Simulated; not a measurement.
# K2Hf: which structure is lowest, part 3 of 4

2 trial structures of K2Hf are relaxed, then compared.

DFT PBE, scalar-relativistic, plane waves, PAW. Earlier steps stand in the parts before.

### Step 8. Rough relaxation on the coarse mesh (candidate B)

File input.yaml:

```yaml
crystal:
  lattice:
    - [4.5324239709, 0.0, 0.0]
    - [-2.2662119854, 3.9251942995, 0.0]
    - [0.0, 0.0, 4.8938132576]
  atoms:
    - { symbol: K, position: [0.3333333333, 0.6666666667, 0.5] }
    - { symbol: K, position: [0.6666666667, 0.3333333333, 0.5] }
    - { symbol: Hf, position: [0.0, 0.0, 0.0] }
basis:
  ecutwfc: 420
kpoints:
  mp_grid: { grid: [6, 6, 4] }
hamiltonian:
  xc: pbe
scf:
  occupations: { method: gaussian, width: 0.1 }
  lower_state_search: "off"
output:
  forces: true
  stress: true
  eigenvalues: true
relax:
  adjacent_minimum: "off"
  f_tol: 0.04
  max_steps: 70
  cell: { stress_tol: 0.4 }
```

Command:

```console
dft run input.yaml --threads 1 --pin off --max-ram 2560MiB --backend cpu --events-out ev --progress --plain --runs-dir out
```

The program printed:

```text
Warning: RAYON_NUM_THREADS=1 ignored (pool sized by the plan → 1); use --threads N
[... 9 set-up lines as earlier in the session ...]
Crystal: 3 atoms, lattice volume = 87.064 Å³
Basis set: ecut = 420 eV, 1703 PW (Γ), exchange–correlation on 64×64×72 points (8 copies of the dense FFT grid, shifted against one another)
Bands: 27, of which v1, the nominal top of the filled ones, is band 22 counted from 1 (21 counted from 0)
Symmetry: 24 space group operations
Space group: P6/mmm (ITA 191), of the structure as read, at distance tolerance 4.4e-5 Å
k-points: 21 of 144
[... 8 set-up lines as earlier in the session ...]
SCF iter   1: F=—  HF=-18790.727828 eV  |F-HF|=—  |Δ(HF+E_count)|=         —  Δρ=8.84e-3  dr2=1.49e-1  ethr=1.77e-3  ⟨swp⟩=6.0  Hψ=2314  notcnv=0
preconditioner: auto → Kerker (q_TF=auto, 2.435 Å⁻¹)  [metal: Δε(μ)=0.033 eV  Ē_g=12.915 eV  σ=0.100 eV  W_gap=0.18  n_scr=20 (ndim 8)  ℏωp=22.5 eV  f_vac=0.000  D(μ)=5.13/eV (n_scr^D=58)]
SCF iter   2: F=—  HF=-18790.706515 eV  |F-HF|=—  |Δ(HF+E_count)|=   2.13e-2  Δρ=4.02e-3  dr2=2.85e-2  ethr=3.39e-4  ⟨swp⟩=1.0  Hψ=735  notcnv=0
SCF iter   3: F=—  HF=-18790.702533 eV  |F-HF|=—  |Δ(HF+E_count)|=   3.98e-3  Δρ=1.22e-3  dr2=2.78e-3  ethr=6.48e-5  ⟨swp⟩=2.9  Hψ=995  notcnv=0
SCF iter   4: F=—  HF=-18790.701940 eV  |F-HF|=—  |Δ(HF+E_count)|=   5.93e-4  Δρ=8.45e-4  dr2=1.03e-3  ethr=6.31e-6  ⟨swp⟩=2.0  Hψ=1016  notcnv=0
SCF iter   5: F=—  HF=-18790.701682 eV  |F-HF|=—  |Δ(HF+E_count)|=   2.59e-4  Δρ=3.25e-4  dr2=2.00e-4  ethr=2.34e-6  ⟨swp⟩=2.0  Hψ=905  notcnv=0
SCF iter   6: F=—  HF=-18790.701639 eV  |F-HF|=—  |Δ(HF+E_count)|=   4.22e-5  Δρ=7.68e-5  dr2=1.07e-5  ethr=4.54e-7  ⟨swp⟩=2.0  Hψ=639  notcnv=0
SCF iter   7: F=—  HF=-18790.701456 eV  |F-HF|=—  |Δ(HF+E_count)|=   1.84e-4  Δρ=1.71e-5  dr2=3.34e-7  ethr=2.43e-8  ⟨swp⟩=2.0  Hψ=909  notcnv=0
SCF iter   8: F=-18790.701456 eV  HF=-18790.701456 eV  |F-HF|=2.72e-8  |Δ(HF+E_count)|=   2.48e-8  Δρ=5.61e-6  dr2=4.43e-8  ethr=2.27e-10  ⟨swp⟩=5.3  Hψ=2351  notcnv=0
SCF 1 converged in 8 iterations: F = -18790.701456 eV  dr2 = 4.43e-8
relax step   1: F+E_penalty+E_count = -18790.70145586 eV  Δ(F+E_penalty+E_count) = +0.000e0 eV  max|allowed force component| = 2.159e-17 eV/Å  Δτ_max = 0.0000 Å  P = +8.813 GPa  Ω = 87.064 Å³  (8 SCF iters, dr2 threshold 1.00e-7 eV, accepted)
Crystal: 3 atoms, lattice volume = 97.196 Å³
Basis set: ecut = 420 eV, 1895 PW (Γ), exchange–correlation on 64×64×72 points (8 copies of the dense FFT grid, shifted against one another)
[... 2 set-up lines as earlier in the session ...]
iter 1 solved again at ethr=2.70e-4 eV; its pass at ethr=3.10e-3 eV (dr2=1.19e-1 eV) is discarded
SCF iter   1: F=—  HF=-18791.226756 eV  |F-HF|=—  |Δ(HF+E_count)|=         —  Δρ=6.41e-3  dr2=1.22e-1  ethr=2.70e-4  ⟨swp⟩=1.8  Hψ=3202  notcnv=0
preconditioner: auto → Kerker (q_TF=auto, 2.391 Å⁻¹)  [metal: Δε(μ)=0.015 eV  Ē_g=12.882 eV  σ=0.100 eV  W_gap=0.09  n_scr=20 (ndim 8)  ℏωp=21.3 eV  f_vac=0.000  D(μ)=6.90/eV (n_scr^D=70)]
SCF iter   2: F=—  HF=-18791.210452 eV  |F-HF|=—  |Δ(HF+E_count)|=   1.63e-2  Δρ=2.09e-3  dr2=8.91e-3  ethr=2.70e-4  ⟨swp⟩=2.0  Hψ=727  notcnv=0
SCF iter   3: F=—  HF=-18791.208988 eV  |F-HF|=—  |Δ(HF+E_count)|=   1.46e-3  Δρ=1.21e-3  dr2=2.26e-3  ethr=2.03e-5  ⟨swp⟩=2.0  Hψ=714  notcnv=0
SCF iter   4: F=—  HF=-18791.208494 eV  |F-HF|=—  |Δ(HF+E_count)|=   4.95e-4  Δρ=6.92e-4  dr2=4.87e-4  ethr=5.14e-6  ⟨swp⟩=2.0  Hψ=1032  notcnv=0
SCF iter   5: F=—  HF=-18791.208651 eV  |F-HF|=—  |Δ(HF+E_count)|=   1.57e-4  Δρ=1.50e-4  dr2=2.60e-5  ethr=1.11e-6  ⟨swp⟩=2.0  Hψ=1013  notcnv=0
SCF iter   6: F=—  HF=-18791.208464 eV  |F-HF|=—  |Δ(HF+E_count)|=   1.87e-4  Δρ=6.28e-5  dr2=6.86e-6  ethr=5.91e-8  ⟨swp⟩=2.0  Hψ=1018  notcnv=0
SCF iter   7: F=—  HF=-18791.208464 eV  |F-HF|=—  |Δ(HF+E_count)|=   2.44e-7  Δρ=1.47e-5  dr2=4.69e-7  ethr=1.56e-8  ⟨swp⟩=2.1  Hψ=1033  notcnv=0
SCF iter   8: F=-18791.208464 eV  HF=-18791.208464 eV  |F-HF|=8.81e-8  |Δ(HF+E_count)|=   5.44e-8  Δρ=6.34e-6  dr2=1.02e-7  ethr=6.82e-10  ⟨swp⟩=5.5  Hψ=2391  notcnv=0
SCF 2 converged in 8 iterations: F = -18791.208464 eV  dr2 = 1.02e-7
relax step   2: F+E_penalty+E_count = -18791.20846361 eV  Δ(F+E_penalty+E_count) = -5.070e-1 eV  max|allowed force component| = 2.776e-17 eV/Å  Δτ_max = 0.0000 Å  P = +4.946 GPa  Ω = 97.196 Å³  energy of the carried Pulay correction = -6.910e-4 eV  (8 SCF iters, dr2 threshold 3.00e-7 eV, accepted)
Crystal: 3 atoms, lattice volume = 105.791 Å³
Basis set: ecut = 420 eV, 2075 PW (Γ), exchange–correlation on 64×64×72 points (8 copies of the dense FFT grid, shifted against one another)
iter 1 solved again at ethr=2.15e-4 eV; its pass at ethr=3.10e-3 eV (dr2=9.45e-2 eV) is discarded
SCF iter   1: F=—  HF=-18791.550516 eV  |F-HF|=—  |Δ(HF+E_count)|=         —  Δρ=5.60e-3  dr2=9.69e-2  ethr=2.15e-4  ⟨swp⟩=1.8  Hψ=3256  notcnv=0
preconditioner: auto → Kerker (q_TF=auto, 2.357 Å⁻¹)  [metal: Δε(μ)=0.030 eV  Ē_g=12.815 eV  σ=0.100 eV  W_gap=0.16  n_scr=20 (ndim 8)  ℏωp=20.4 eV  f_vac=0.000  D(μ)=7.23/eV (n_scr^D=70)]
SCF iter   2: F=—  HF=-18791.537401 eV  |F-HF|=—  |Δ(HF+E_count)|=   1.31e-2  Δρ=1.75e-3  dr2=6.82e-3  ethr=2.15e-4  ⟨swp⟩=1.9  Hψ=603  notcnv=0
SCF iter   3: F=—  HF=-18791.536813 eV  |F-HF|=—  |Δ(HF+E_count)|=   5.88e-4  Δρ=9.37e-4  dr2=1.36e-3  ethr=1.55e-5  ⟨swp⟩=2.0  Hψ=867  notcnv=0
SCF iter   4: F=—  HF=-18791.536463 eV  |F-HF|=—  |Δ(HF+E_count)|=   3.50e-4  Δρ=6.20e-4  dr2=4.73e-4  ethr=3.10e-6  ⟨swp⟩=2.0  Hψ=924  notcnv=0
SCF iter   5: F=—  HF=-18791.536656 eV  |F-HF|=—  |Δ(HF+E_count)|=   1.93e-4  Δρ=2.69e-4  dr2=7.85e-5  ethr=1.07e-6  ⟨swp⟩=2.0  Hψ=1028  notcnv=0
SCF iter   6: F=—  HF=-18791.536434 eV  |F-HF|=—  |Δ(HF+E_count)|=   2.22e-4  Δρ=9.41e-5  dr2=1.33e-5  ethr=1.78e-7  ⟨swp⟩=2.0  Hψ=1052  notcnv=0
SCF iter   7: F=—  HF=-18791.536432 eV  |F-HF|=—  |Δ(HF+E_count)|=   2.49e-6  Δρ=3.31e-5  dr2=3.04e-6  ethr=3.02e-8  ⟨swp⟩=2.0  Hψ=738  notcnv=0
SCF iter   8: F=—  HF=-18791.536431 eV  |F-HF|=—  |Δ(HF+E_count)|=   3.92e-7  Δρ=1.10e-5  dr2=4.13e-7  ethr=6.91e-9  ⟨swp⟩=2.1  Hψ=796  notcnv=0
SCF iter   9: F=-18791.536431 eV  HF=-18791.536431 eV  |F-HF|=8.77e-8  |Δ(HF+E_count)|=   1.23e-7  Δρ=6.10e-6  dr2=8.05e-8  ethr=6.82e-10  ⟨swp⟩=4.8  Hψ=2165  notcnv=0
SCF 3 converged in 9 iterations: F = -18791.536431 eV  dr2 = 8.05e-8
relax step   3: F+E_penalty+E_count = -18791.53643128 eV  Δ(F+E_penalty+E_count) = -3.280e-1 eV  max|allowed force component| = 1.542e-17 eV/Å  Δτ_max = 0.0000 Å  P = +2.781 GPa  Ω = 105.791 Å³  energy of the carried Pulay correction = -1.213e-3 eV  (9 SCF iters, dr2 threshold 3.00e-7 eV, accepted)
[... from here on, the SCF cycles and remarks between the steps are left out ...]
relax step   4: F+E_penalty+E_count = -18791.79736418 eV  Δ(F+E_penalty+E_count) = -2.609e-1 eV  max|allowed force component| = 6.014e-17 eV/Å  Δτ_max = 0.0000 Å  P = +1.415 GPa  Ω = 112.527 Å³  energy of the carried Pulay correction = -1.582e-3 eV  (8 SCF iters, dr2 threshold 3.00e-7 eV, accepted)
relax step   5: F+E_penalty+E_count = -18792.05702286 eV  Δ(F+E_penalty+E_count) = -2.597e-1 eV  max|allowed force component| = 9.714e-17 eV/Å  Δτ_max = 0.0000 Å  P = +0.392 GPa  Ω = 116.318 Å³  energy of the carried Pulay correction = -1.765e-3 eV  (8 SCF iters, dr2 threshold 3.00e-7 eV, accepted)
relax step   6: F+E_penalty+E_count = -18792.26731510 eV  Δ(F+E_penalty+E_count) = -2.103e-1 eV  max|allowed force component| = 3.701e-17 eV/Å  Δτ_max = 0.0000 Å  P = -0.141 GPa  Ω = 116.023 Å³  energy of the carried Pulay correction = -1.729e-3 eV  (7 SCF iters, dr2 threshold 3.00e-7 eV, accepted)
relax step   7: F+E_penalty+E_count = -18792.45757557 eV  Δ(F+E_penalty+E_count) = -1.903e-1 eV  max|allowed force component| = 6.168e-17 eV/Å  Δτ_max = 0.0000 Å  P = -0.384 GPa  Ω = 113.764 Å³  energy of the carried Pulay correction = -1.588e-3 eV  (7 SCF iters, dr2 threshold 3.00e-7 eV, accepted)
relax step   8: F+E_penalty+E_count = -18792.63020685 eV  Δ(F+E_penalty+E_count) = -1.726e-1 eV  max|allowed force component| = 6.630e-17 eV/Å  Δτ_max = 0.0000 Å  P = -0.170 GPa  Ω = 109.665 Å³  energy of the carried Pulay correction = -1.344e-3 eV  (7 SCF iters, dr2 threshold 3.00e-7 eV, accepted)
relax step   9: F+E_penalty+E_count = -18792.77456456 eV  Δ(F+E_penalty+E_count) = -1.444e-1 eV  max|allowed force component| = 2.467e-17 eV/Å  Δτ_max = 0.0000 Å  P = +0.202 GPa  Ω = 105.285 Å³  energy of the carried Pulay correction = -1.074e-3 eV  (7 SCF iters, dr2 threshold 3.00e-7 eV, accepted)
relax step  10: F+E_penalty+E_count = -18792.87266384 eV  Δ(F+E_penalty+E_count) = -9.810e-2 eV  max|allowed force component| = 2.313e-17 eV/Å  Δτ_max = 0.0000 Å  P = +0.355 GPa  Ω = 101.319 Å³  energy of the carried Pulay correction = -8.164e-4 eV  (7 SCF iters, dr2 threshold 3.00e-7 eV, accepted)
relax step  11: F+E_penalty+E_count = -18792.90033005 eV  Δ(F+E_penalty+E_count) = -2.767e-2 eV  max|allowed force component| = 2.621e-17 eV/Å  Δτ_max = 0.0000 Å  P = +0.097 GPa  Ω = 97.807 Å³  energy of the carried Pulay correction = -5.775e-4 eV  (7 SCF iters, dr2 threshold 3.00e-7 eV, accepted)
relax step  12: F+E_penalty+E_count = -18792.74043808 eV  Δ(F+E_penalty+E_count) = +1.599e-1 eV  max|allowed force component| = 2.467e-17 eV/Å  Δτ_max = 0.0000 Å  P = -4.721 GPa  Ω = 110.690 Å³  energy of the carried Pulay correction = -1.355e-3 eV  (8 SCF iters, dr2 threshold 3.00e-7 eV, rejected (line search))
relax step  13: F+E_penalty+E_count = -18792.90386084 eV  Δ(F+E_penalty+E_count) = -3.531e-3 eV  max|allowed force component| = 3.238e-17 eV/Å  Δτ_max = 0.0000 Å  P = -0.067 GPa  Ω = 99.614 Å³  energy of the carried Pulay correction = -6.984e-4 eV  (9 SCF iters, accepted)
relax step  14: F+E_penalty+E_count = -18793.24311624 eV  Δ(F+E_penalty+E_count) = -3.393e-1 eV  max|allowed force component| = 3.084e-17 eV/Å  Δτ_max = 0.0000 Å  P = +3.846 GPa  Ω = 99.614 Å³  stress off target by 5.78e0 GPa  SCF on the basis re-selected at this cell (its energy is not comparable with the rows above)  (8 SCF iters)
relax step  15: F+E_penalty+E_count = -18793.36788788 eV  Δ(F+E_penalty+E_count) = -1.248e-1 eV  max|allowed force component| = 1.850e-17 eV/Å  Δτ_max = 0.0000 Å  P = +3.275 GPa  Ω = 101.461 Å³  energy of the carried Pulay correction = -9.183e-5 eV  (7 SCF iters, dr2 threshold 3.00e-7 eV, accepted)
relax step  16: F+E_penalty+E_count = -18793.50651969 eV  Δ(F+E_penalty+E_count) = -1.386e-1 eV  max|allowed force component| = 7.710e-18 eV/Å  Δτ_max = 0.0000 Å  P = +2.158 GPa  Ω = 105.914 Å³  energy of the carried Pulay correction = -3.727e-4 eV  (7 SCF iters, dr2 threshold 3.00e-7 eV, accepted)
relax step  17: F+E_penalty+E_count = -18793.60398454 eV  Δ(F+E_penalty+E_count) = -9.746e-2 eV  max|allowed force component| = 2.776e-17 eV/Å  Δτ_max = 0.0000 Å  P = +0.893 GPa  Ω = 112.545 Å³  energy of the carried Pulay correction = -8.638e-4 eV  (7 SCF iters, dr2 threshold 3.00e-7 eV, accepted)
relax step  18: F+E_penalty+E_count = -18793.62243833 eV  Δ(F+E_penalty+E_count) = -1.845e-2 eV  max|allowed force component| = 2.313e-17 eV/Å  Δτ_max = 0.0000 Å  P = +0.035 GPa  Ω = 118.131 Å³  energy of the carried Pulay correction = -1.353e-3 eV  (7 SCF iters, dr2 threshold 3.00e-7 eV, accepted)
Basis set: ecut = 420 eV, 2315 PW (Γ), exchange–correlation on 90×90×48 points (8 copies of the dense FFT grid, shifted against one another)
iter 1 solved again at ethr=1.11e-7 eV; its pass at ethr=3.10e-3 eV (dr2=4.89e-5 eV) is discarded
SCF iter   1: F=—  HF=-18793.624489 eV  |F-HF|=—  |Δ(HF+E_count)|=         —  Δρ=1.60e-4  dr2=3.80e-6  ethr=1.11e-7  ⟨swp⟩=3.2  Hψ=3677  notcnv=0
preconditioner: auto → Kerker (q_TF=auto, 2.314 Å⁻¹)  [metal: Δε(μ)=0.079 eV  Ē_g=12.834 eV  σ=0.100 eV  W_gap=0.41  n_scr=32 (ndim 8)  ℏωp=19.3 eV  f_vac=0.000  D(μ)=3.78/eV (n_scr^D=32)]
SCF iter   2: F=—  HF=-18793.624434 eV  |F-HF|=—  |Δ(HF+E_count)|=   5.53e-5  Δρ=9.83e-5  dr2=3.89e-6  ethr=8.64e-9  ⟨swp⟩=2.0  Hψ=1040  notcnv=0
SCF iter   3: F=—  HF=-18793.624434 eV  |F-HF|=—  |Δ(HF+E_count)|=   1.47e-7  Δρ=4.70e-5  dr2=5.69e-7  ethr=8.64e-9  ⟨swp⟩=2.1  Hψ=1020  notcnv=0
SCF iter   4: F=—  HF=-18793.624434 eV  |F-HF|=—  |Δ(HF+E_count)|=   1.27e-7  Δρ=2.29e-6  dr2=6.89e-9  ethr=1.29e-9  ⟨swp⟩=2.0  Hψ=1033  notcnv=0
SCF iter   5: F=—  HF=-18793.624434 eV  |F-HF|=—  |Δ(HF+E_count)|=   1.53e-8  Δρ=1.24e-6  dr2=1.96e-9  ethr=4.36e-12  ⟨swp⟩=4.6  Hψ=2102  notcnv=0
SCF iter   6: F=-18793.624434 eV  HF=-18793.624434 eV  |F-HF|=0.00e0  |Δ(HF+E_count)|=  8.55e-10  Δρ=3.73e-7  dr2=3.68e-10  ethr=4.36e-12  ⟨swp⟩=4.0  Hψ=1683  notcnv=0
SCF 19 converged in 6 iterations: F = -18793.624434 eV  dr2 = 3.68e-10
relax step  19: F+E_penalty+E_count = -18793.62443404 eV  Δ(F+E_penalty+E_count) = -1.996e-3 eV  max|allowed force component| = 1.850e-17 eV/Å  Δτ_max = 0.0000 Å  P = +0.062 GPa  Ω = 118.131 Å³  stress off target by 1.84e-1 GPa  SCF on the basis re-selected at this cell (its energy is not comparable with the rows above)  (6 SCF iters)
basis re-selected at this cell: Δ(F+E_penalty+E_count) = -1.996e-3 eV, ΔP = +0.027 GPa vs the last step (what re-selecting the basis moved, of the pressure what is left beyond the Pulay correction that the steps carried, after the strain that the cell walked since its last selection, with what the two solves' SCF thresholds leave and, on support functions, any second-order correction that the steps lacked; it is no measure of the basis error at this ecutwfc). The dense FFT grid was sized anew with the basis: this SCF ran on 45×45×24 points, the steps before it on 40×40×24, so part of this shift can come from that change (see relax.cell in the input reference). This SCF's stress stands 1.84e-1 GPa from its target on what of the cell is left free (relax.cell.stress_tol is 4.00e-1 GPa) and its largest allowed force component is 1.85e-17 eV/Å (relax.f_tol is 4.00e-2 eV/Å): within both
SCF converged after 6 iterations
Free energy (F): -18793.624434 eV
Harris-Foulkes:  -18793.624434 eV  (|F-HF|=0.00e0)
Internal energy: -18793.605515 eV  (E = F + TS)
E sigma→0 (E₀):  -18793.614974 eV
Entropy (-TS):   -0.018919 eV (-6.306 meV/atom)
Fermi energy:    6.544794 eV
--- Per-component energies (eV) ---
  E_band       = -521.768728
  E_kinetic    = 926.998305
  E_local      = -9221.091322  (includes V_loc(G=0)·N_el)
  E_nonlocal   = -1218.599699
  E_hartree    = 4107.776169
  E_xc         = -566.327966
  E_vxc        = -590.411762  (∫ρ·V_xc dr)
  E_paw        = -8490.630142  (= ΣΔE_a)
  E_vpaw       = 1365.783458  (= ΣTr[D̂ρ^β])
  E_aug_tail   = -0.000008  (compensation charges beyond the density's cutoff)
  E_ewald      = -4331.730852
  E_smearing   = -0.018919  (= −TS)
  E_closure    = 0.000000  (closes the sum)
  Σ components = -18793.624434   (vs F -18793.624434, Δ=0.00e0)
--- Forces (eV/Å), atoms counted from 1 ---
  atom   1  K     -0.00000000     0.00000000     0.00000000
  atom   2  K      0.00000000    -0.00000000     0.00000000
  atom   3  Hf    -0.00000000     0.00000000     0.00000000
  max |Σ_I F_I| component: 2.10e-30 eV/Å
--- Stress (GPa, compression-positive) ---
        0.184230      -0.000000       0.000000
       -0.000000       0.184230       0.000000
        0.000000       0.000000      -0.183218
  P = ⅓ Tr σ = 0.0617 GPa (0.617 kbar)
--- Band table (eV; the first three rows and the last of 21) ---
  k-point 0: bands = ["-56.4111", "-25.1380", "-25.1380", "-25.0942", "-25.0637", "-24.4867", "-8.6262", "-8.6262", "-8.4432", "-8.4432", "-8.1026", "-8.0785", "-6.5241", "-6.5239", "-6.3620", "-6.3620", "-6.3079", "-6.3079", "-6.2491", "2.3876", "5.5427", "6.5643", "6.5643", "7.0030", "7.0030", "9.2283", "9.3736"]
  k-point 1: bands = ["-56.4000", "-25.1158", "-25.1158", "-25.0156", "-24.9867", "-24.7105", "-8.7104", "-8.6615", "-8.5341", "-8.5341", "-8.3667", "-8.3667", "-6.5236", "-6.5234", "-6.3662", "-6.3662", "-6.2931", "-6.2931", "-6.2751", "3.7027", "6.6088", "6.6088", "6.8844", "6.8844", "7.1214", "9.5041", "9.5041"]
  k-point 2: bands = ["-56.3890", "-25.0933", "-25.0933", "-24.9418", "-24.9196", "-24.9077", "-9.2619", "-9.1944", "-8.4393", "-8.4393", "-8.2882", "-8.2882", "-6.5231", "-6.5229", "-6.3704", "-6.3704", "-6.2976", "-6.2776", "-6.2776", "6.0471", "6.0471", "6.0917", "7.1077", "7.2190", "7.2190", "9.5267", "9.5267"]
  k-point 20: bands = ["-56.3890", "-25.0934", "-25.0934", "-24.9269", "-24.9212", "-24.9212", "-9.2278", "-9.2278", "-8.4602", "-8.3647", "-8.3647", "-8.2668", "-6.5232", "-6.5230", "-6.3705", "-6.3705", "-6.2975", "-6.2776", "-6.2776", "5.9839", "5.9839", "6.0045", "7.8671", "7.8671", "7.9488", "8.2365", "8.2365"]
--- Relaxed structure (17 steps of the walk, 16 accepted, 2 SCFs on fresh bases) ---
  F+E_penalty+E_count = -18793.62443404 eV   max|allowed force component| = 1.850e-17 eV/Å   (the final SCF, on the basis selected at the relaxed cell)
  cell:  # Å, volume = 118.1307 Å³
    - [6.6027305262514755, -4.2053402390491635e-11, 0.0]
    - [-3.3013652630893175, 5.718132370097798, 0.0]
    - [0.0, 0.0, 3.1288506881137286]
  atoms:
    - { symbol: K, position: [0.33333333333333326, 0.6666666666666666, 0.49999999999999994] }
    - { symbol: K, position: [0.6666666666666665, 0.33333333333333326, 0.49999999999999994] }
    - { symbol: Hf, position: [-2.4801147207278417e-35, -6.848774885801342e-35, 0.0] }
```

Run time: 32 s. Hardware: 1 thread of Intel Xeon 6975P-C (Granite Rapids), shared host; peak memory 0.43 GiB.

Step by step:

```
step  E - E(step 1) (eV/cell)  largest force component (eV/Å)  pressure (GPa)  volume (Å³)
   1                   0.0000                          0.0000            8.81        87.06
   2                  -0.5070                          0.0000            4.95        97.20
   3                  -0.8350                          0.0000            2.78       105.79
   4                  -1.0959                          0.0000            1.41       112.53
   5                  -1.3556                          0.0000            0.39       116.32
   6                  -1.5659                          0.0000           -0.14       116.02
   7                  -1.7561                          0.0000           -0.38       113.76
   8                  -1.9288                          0.0000           -0.17       109.66
   9                  -2.0731                          0.0000            0.20       105.28
  10                  -2.1712                          0.0000            0.35       101.32
  11                  -2.1989                          0.0000            0.10        97.81
  12                  -2.0390                          0.0000           -4.72       110.69
  13                  -2.2024                          0.0000           -0.07        99.61
  14                  -2.5417                          0.0000            3.85        99.61
  15                  -2.6664                          0.0000            3.28       101.46
  16                  -2.8051                          0.0000            2.16       105.91
  17                  -2.9025                          0.0000            0.89       112.55
  18                  -2.9210                          0.0000            0.04       118.13
  19                  -2.9230                          0.0000            0.06       118.13
```

Step 1 is the start. Steps 14, 19 each repeat the geometry before them on a plane-wave basis chosen anew, so the energy can jump there without any move. Step 12 was tried and not accepted.

|  | before | after | change |
| --- | --- | --- | --- |
| a (Å) | 4.532 | 6.603 | +45.7 % |
| b (Å) | 4.532 | 6.603 | +45.7 % |
| c (Å) | 4.894 | 3.129 | -36.1 % |
| volume (Å³/atom) | 29.02 | 39.38 | +35.7 % |
| shortest distance (Å) | 2.617 | 3.129 | +19.6 % |
| space group (0.01 Å) | P6/mmm | P6/mmm | same |

The run keeps the 24 symmetry operations of the start, so it could not have lowered the symmetry.

### Step 9. Coarse relaxation (candidate B)

Changes to input.yaml since step 8:

```diff
@@ -2,5 +2,5 @@
   lattice:
-    - [4.5324239709, 0.0, 0.0]
-    - [-2.2662119854, 3.9251942995, 0.0]
-    - [0.0, 0.0, 4.8938132576]
+    - [6.6027305263, 0.0, 0.0]
+    - [-3.3013652631, 5.7181323701, 0.0]
+    - [0.0, 0.0, 3.1288506881]
   atoms:
@@ -12,3 +12,3 @@
 kpoints:
-  mp_grid: { grid: [6, 6, 4] }
+  mp_grid: { grid: [3, 3, 6] }
 hamiltonian:
```

Command:

```console
dft run input.yaml --threads 1 --pin off --max-ram 2560MiB --backend cpu --events-out ev --progress --plain --runs-dir out
```

The program printed, shortened:

```text
Warning: RAYON_NUM_THREADS=1 ignored (pool sized by the plan → 1); use --threads N
[...]
[... 4 set-up lines as earlier in the session ...]
[...]
Crystal: 3 atoms, lattice volume = 118.131 Å³
[...]
  F+E_penalty+E_count = -18793.69943319 eV   max|allowed force component| = 3.469e-17 eV/Å   (the final SCF, on the basis selected at the relaxed cell)
  cell:  # Å, volume = 118.1307 Å³
    - [6.602730526289148, -2.886746032041208e-11, 0.0]
    - [-3.301365263119574, 5.718132370123833, 0.0]
    - [0.0, 0.0, 3.1288506881]
  atoms:
    - { symbol: K, position: [0.33333333333333326, 0.6666666666666666, 0.4999999999999999] }
    - { symbol: K, position: [0.6666666666666665, 0.3333333333333333, 0.4999999999999999] }
    - { symbol: Hf, position: [0.0, 0.0, 0.0] }
```

Wall time 2.5 s (1 thread of Intel Xeon 6975P-C (Granite Rapids), shared host); peak memory 0.41 GiB.

Step by step:

```csv
step,E - E(step 1) (eV/cell),largest force component (eV/Å),pressure (GPa),volume (Å³)
1,0.0000,0.0000,-0.04,118.13
2,0.0000,0.0000,-0.04,118.13
```

Step 1 is the start. Step 2 repeats the geometry before it on a plane-wave basis chosen anew for that cell, so its energy need not be comparable with the rows above.

|  | before | after | change |
| --- | --- | --- | --- |
| a (Å) | 6.603 | 6.603 | 0.0 % |
| b (Å) | 6.603 | 6.603 | 0.0 % |
| c (Å) | 3.129 | 3.129 | 0.0 % |
| volume (Å³/atom) | 39.38 | 39.38 | 0.0 % |
| shortest distance (Å) | 3.129 | 3.129 | 0.0 % |
| space group (0.01 Å) | P6/mmm | P6/mmm | same |

Forces and stress were held to the start's 24 operations: a distortion of lower symmetry was not tested.

(Part 3 of 4 ends here.)
